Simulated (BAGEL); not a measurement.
**CH4AlClF− (SMILES [F][AlH2-][CH2]Cl): HF/STO-3G (density fitting with qzvpp-jkfit)**

What is the vertical singlet–triplet gap of CH4AlClF− at HF/STO-3G (density fitting with qzvpp-jkfit)? 

The results are computed with BAGEL 1.2.2.

1 further run of the same task is left out (it didn't finish).

## Step 1: Starting point

CH4AlClF− has 8 atoms, charge -1, and is taken as a singlet. SMILES: `[F][AlH2-][CH2]Cl`. The shape comes from GFN2-xTB, which is rough for such elements, and wasn't checked as a minimum. This is one conformer, not always the lowest.

Bond lengths: F1–Al2 1.692 Å, Al2–C3 2.071 Å, C3–Cl4 1.796 Å, Al2–H5 1.588 Å, Al2–H6 1.588 Å, C3–H7 1.098 Å, C3–H8 1.097 Å. Some angles: F1–Al2–C3 109.0°, Al2–C3–Cl4 89.7°, F1–Al2–H5 109.7°, F1–Al2–H6 109.9°, C3–Al2–H5 107.1°, C3–Al2–H6 106.7°, Al2–C3–H7 123.0°, Al2–C3–H8 123.5°, Cl4–C3–H7 104.3°, Cl4–C3–H8 104.4°.

## Step 2: The energy at HF/STO-3G (density fitting with qzvpp-jkfit)

File hf.json:

```json
{ "bagel" : [

{
  "title" : "molecule",
  "basis" : "sto-3g",
  "df_basis" : "qzvpp-jkfit",
  "angstrom" : "true",
  "geometry" : [
    { "atom" : "F", "xyz" : [   -1.976710,    1.180010,    0.359690 ] },
    { "atom" : "Al", "xyz" : [   -0.374850,    0.929730,   -0.124560 ] },
    { "atom" : "C", "xyz" : [    0.138480,   -1.043290,    0.241570 ] },
    { "atom" : "Cl", "xyz" : [    1.769130,   -0.735300,   -0.444090 ] },
    { "atom" : "H", "xyz" : [   -0.247280,    1.162630,   -1.690420 ] },
    { "atom" : "H", "xyz" : [    0.601360,    1.826090,    0.751000 ] },
    { "atom" : "H", "xyz" : [    0.337060,   -1.431750,    1.249570 ] },
    { "atom" : "H", "xyz" : [   -0.247190,   -1.888130,   -0.342760 ] }
  ]
},
{
  "title" : "hf",
  "charge" : -1
},
{
  "title" : "print",
  "file" : "orbitals.molden",
  "orbitals" : "true"
}

]}
```

Started as:

```bash
$ BAGEL_NUM_THREADS=1 BAGEL hf.json > hf.out
```

The program printed:

```text
* using 1 threads per process

  ===============================================================
  ===============================================================

  *** Geometry ***

  { "atom" : "F", "xyz" : [     -3.735441,      2.229896,      0.679716 ] },
  { "atom" : "Al", "xyz" : [     -0.708364,      1.756935,     -0.235384 ] },
  { "atom" : "C", "xyz" : [      0.261689,     -1.971532,      0.456501 ] },
  { "atom" : "Cl", "xyz" : [      3.343171,     -1.389516,     -0.839208 ] },
  { "atom" : "H", "xyz" : [     -0.467291,      2.197052,     -3.194431 ] },
  { "atom" : "H", "xyz" : [      1.136406,      3.450810,      1.419184 ] },
  { "atom" : "H", "xyz" : [      0.636951,     -2.705615,      2.361345 ] },
  { "atom" : "H", "xyz" : [     -0.467121,     -3.568049,     -0.647723 ] },

  Number of auxiliary basis functions:      480

  Since a DF basis is specified, we compute 2- and 3-index integrals:
    o Being stored without compression. Storage requirement is 0.004 GB

  Number of basis functions:       32
  Number of electrons      :       49

    * METHOD: MOLECULE                             0.14

  *** RHF ***

  === Nuclear Repulsion ===
   199.9627353612

      * DIIS with orbital gradients will be used.

  === RHF iteration (sto-3g) ===
      0       -831.21556342          0.01240387           0.02
      1       -831.28840970          0.00294879           0.02
      2       -831.29217329          0.00080532           0.02
      3       -831.29257425          0.00016934           0.02
      4       -831.29259327          0.00004427           0.02
      5       -831.29259488          0.00000927           0.02
      6       -831.29259495          0.00000303           0.02
      7       -831.29259496          0.00000044           0.02
      8       -831.29259496          0.00000007           0.02
      9       -831.29259496          0.00000002           0.02
     10       -831.29259496          0.00000000           0.02
    * SCF iteration converged.

    * Permanent dipole moment:
           (   -0.163760,     1.072707,    -0.238238) a.u.

    * METHOD: HF                                   0.28

    * METHOD: PRINT                                0.00

  ===============================================================
```

Run time: 0.58 s. Hardware: 1 thread of Arm Neoverse V2, shared host.

## Step 3: The triplet at the same level

File input.json:

```json
{ "bagel": [

{
  "title": "molecule",
  "basis": "sto-3g",
  "df_basis": "qzvpp-jkfit",
  "angstrom": true,
  "geometry": [
    { "atom": "F", "xyz": [      -1.976710,       1.180010,       0.359690 ] },
    { "atom": "Al", "xyz": [      -0.374850,       0.929730,      -0.124560 ] },
    { "atom": "C", "xyz": [       0.138480,      -1.043290,       0.241570 ] },
    { "atom": "Cl", "xyz": [       1.769130,      -0.735300,      -0.444090 ] },
    { "atom": "H", "xyz": [      -0.247280,       1.162630,      -1.690420 ] },
    { "atom": "H", "xyz": [       0.601360,       1.826090,       0.751000 ] },
    { "atom": "H", "xyz": [       0.337060,      -1.431750,       1.249570 ] },
    { "atom": "H", "xyz": [      -0.247190,      -1.888130,      -0.342760 ] }
  ]
},

{
  "title": "uhf",
  "charge": -1,
  "nopen": 2
},

{
  "title": "print",
  "file": "orbitals.molden",
  "orbitals": true
}

]}
```

Started as:

```bash
$ BAGEL_NUM_THREADS=1 BAGEL input.json > input.out
```

The program printed:

```text
* using 1 threads per process

  ===============================================================
  ===============================================================

  *** Geometry ***

  { "atom" : "F", "xyz" : [     -3.735441,      2.229896,      0.679716 ] },
  { "atom" : "Al", "xyz" : [     -0.708364,      1.756935,     -0.235384 ] },
  { "atom" : "C", "xyz" : [      0.261689,     -1.971532,      0.456501 ] },
  { "atom" : "Cl", "xyz" : [      3.343171,     -1.389516,     -0.839208 ] },
  { "atom" : "H", "xyz" : [     -0.467291,      2.197052,     -3.194431 ] },
  { "atom" : "H", "xyz" : [      1.136406,      3.450810,      1.419184 ] },
  { "atom" : "H", "xyz" : [      0.636951,     -2.705615,      2.361345 ] },
  { "atom" : "H", "xyz" : [     -0.467121,     -3.568049,     -0.647723 ] },

  Number of auxiliary basis functions:      480

  Since a DF basis is specified, we compute 2- and 3-index integrals:
    o Being stored without compression. Storage requirement is 0.004 GB

  Number of basis functions:       32
  Number of electrons      :       49

    * METHOD: MOLECULE                             0.14

  *** Open-shell HF ***

  === Nuclear Repulsion ===
   199.9627353612

      * DIIS with orbital gradients will be used.

  === UHF iteration (sto-3g) ===
      0       -830.92850817          0.02431321           0.04
      1       -831.01609678          0.00620998           0.04
      2       -831.02488347          0.00260675           0.04
      3       -831.02753575          0.00123432           0.04
      4       -831.02841454          0.00059327           0.04
      5       -831.02870641          0.00016831           0.04
      6       -831.02872654          0.00005267           0.04
      7       -831.02872813          0.00001506           0.04
      8       -831.02872830          0.00000638           0.04
      9       -831.02872835          0.00000179           0.04
     10       -831.02872835          0.00000060           0.04
     11       -831.02872835          0.00000030           0.04
     12       -831.02872835          0.00000015           0.04
     13       -831.02872835          0.00000006           0.04
     14       -831.02872835          0.00000002           0.04
     15       -831.02872835          0.00000001           0.04
    * SCF iteration converged.

    * S^2 (UHF) is 2.0190

    * Permanent dipole moment:
           (    0.646864,     0.420832,    -0.351101) a.u.

    * METHOD: UHF                                  0.66

    * METHOD: PRINT                                0.00

  ===============================================================
```

Wall time 0.97 s (1 thread of Arm Neoverse V2, shared host).

## Step 4: What came out

Level: HF/STO-3G (density fitting with qzvpp-jkfit).

| quantity | value |
| --- | --- |
| singlet: total energy | -831.29259 Eh |
| singlet: HOMO energy | -1.92 eV |
| singlet: LUMO energy | 16.99 eV |
| singlet: HOMO–LUMO gap (to an unbound level, set by the basis) | 18.91 eV |
| triplet: total energy | -831.02873 Eh |
| triplet: ⟨S²⟩ | 2.019 |
| vertical energy of the triplet above the singlet | 7.180 eV |

In words: At this shape the triplet lies 7.18 eV (693 kJ/mol) above the singlet. For an anion a state so high probably lies above electron detachment. In a minimal basis such a difference can be off by several eV, whatever the method.
